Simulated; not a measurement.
# HgIrRu: from a guess to a relaxed structure

The task: take a trial cell of HgIrRu to zero force and stress.

Program: an electronic-structure code. Level of theory: DFT PBE, scalar-relativistic, plane waves, PAW. These are calculated values, not measurements.

### Step 1. The starting structure

Symmetry: P4/mmm, No. 123, tetragonal system. Conventional cell: a = 3.469 Å, b = 3.469 Å, c = 4.395 Å, α = 90.00°, β = 90.00°, γ = 90.00°. Hg (site symmetry 4/mmm) is surrounded by 4 Ru at 2.45 Å. Around Ru (site symmetry 4/mmm) lie 2 Ir at 2.20 Å and 4 Hg at 2.45 Å. Ir (site symmetry 4/mmm) is surrounded by 2 Ru at 2.20 Å.

As a file:

```xyz
3
Lattice="3.4693 0.0000 0.0000 0.0000 3.4693 0.0000 0.0000 0.0000 4.3946" Properties=species:S:1:pos:R:3 pbc="T T T"
Hg    1.7347    1.7347    0.0000
Ru    0.0000    0.0000    0.0000
Ir    0.0000    0.0000    2.1973
```

A structure generator made this guess: random cell by space group and Wyckoff sites (P4/mmm, No. 123). The dimensions are guesses.

### Step 2. A first look at the guess

input.yaml

```yaml
crystal:
  lattice:
    - [3.4693325, 0.0, 0.0]
    - [0.0, 3.4693325, 0.0]
    - [0.0, 0.0, 4.39456228]
  atoms:
    - { symbol: Hg, position: [0.5, 0.5, 0.0] }
    - { symbol: Ru, position: [0.0, 0.0, 0.0] }
    - { symbol: Ir, position: [0.0, 0.0, 0.5] }
basis:
  ecutwfc: 420
kpoints:
  mp_grid: { grid: [6, 6, 4] }
hamiltonian:
  xc: pbe
scf:
  occupations: { method: gaussian, width: 0.1 }
  lower_state_search: "off"
output:
  forces: true
  stress: true
  eigenvalues: true
```

Launch:

```sh
$ dft run input.yaml --threads 1 --pin off --max-ram 2560MiB --backend cpu --events-out ev --progress --plain --runs-dir out
```

Output, cut to the lines that bear on the results:

```text
Warning: RAYON_NUM_THREADS=1 ignored (pool sized by the plan → 1); use --threads N
[...]
Pseudopotentials: kind: paw
Pseudopotential: Hg, paw, valence charge 20, recommended cutoff 420 eV (normal), Hg.paw
Pseudopotential: Ru, paw, valence charge 16, recommended cutoff 420 eV (normal), Ru.paw
Pseudopotential: Ir, paw, valence charge 17, recommended cutoff 420 eV (normal), Ir.paw
Functional definition: PBE
[...]
Crystal: 3 atoms, lattice volume = 52.894 Å³
Basis set: ecut = 420 eV, 1027 PW (Γ), exchange–correlation on 48×48×60 points (8 copies of the dense FFT grid, shifted against one another)
Bands: 32, of which v1, the nominal top of the filled ones, is band 27 counted from 1 (26 counted from 0)
[...]
SCF iter   7: F=-31621.361027 eV  HF=-31621.361027 eV  |F-HF|=9.82e-9  |Δ(HF+E_count)|=   1.62e-7  Δρ=7.74e-6  dr2=4.79e-8  ethr=1.89e-10  ⟨swp⟩=7.3  Hψ=3866  notcnv=0
[...]
SCF converged after 7 iterations
Free energy (F): -31621.361027 eV
[...]
E sigma→0 (E₀):  -31621.353514 eV
Entropy (-TS):   -0.015025 eV (-5.008 meV/atom)
Fermi energy:    19.078685 eV
[...]
--- Forces (eV/Å), atoms counted from 1 ---
  atom   1  Hg     0.00000000    -0.00000000    -0.00000000
  atom   2  Ru    -0.00000000     0.00000000     0.00000000
  atom   3  Ir     0.00000000     0.00000000     0.00000000
[...]
--- Stress (GPa, compression-positive) ---
       41.542490      -0.000000      -0.000000
       -0.000000      41.542490       0.000000
       -0.000000       0.000000      50.921178
  P = ⅓ Tr σ = 44.6687 GPa (446.687 kbar)
--- Band table (eV; the first three rows and the last of 30) ---
[...]
```

Run time: 2.5 s. Hardware: 1 thread of Arm Neoverse V1, shared host; peak memory 0.35 GiB.

From the probe: pressure 44.7 GPa, largest force 0.00 eV/Å, gap on this mesh none (metal). A cheap, loose relaxation comes first.

(Continued in part 2 of 3.)
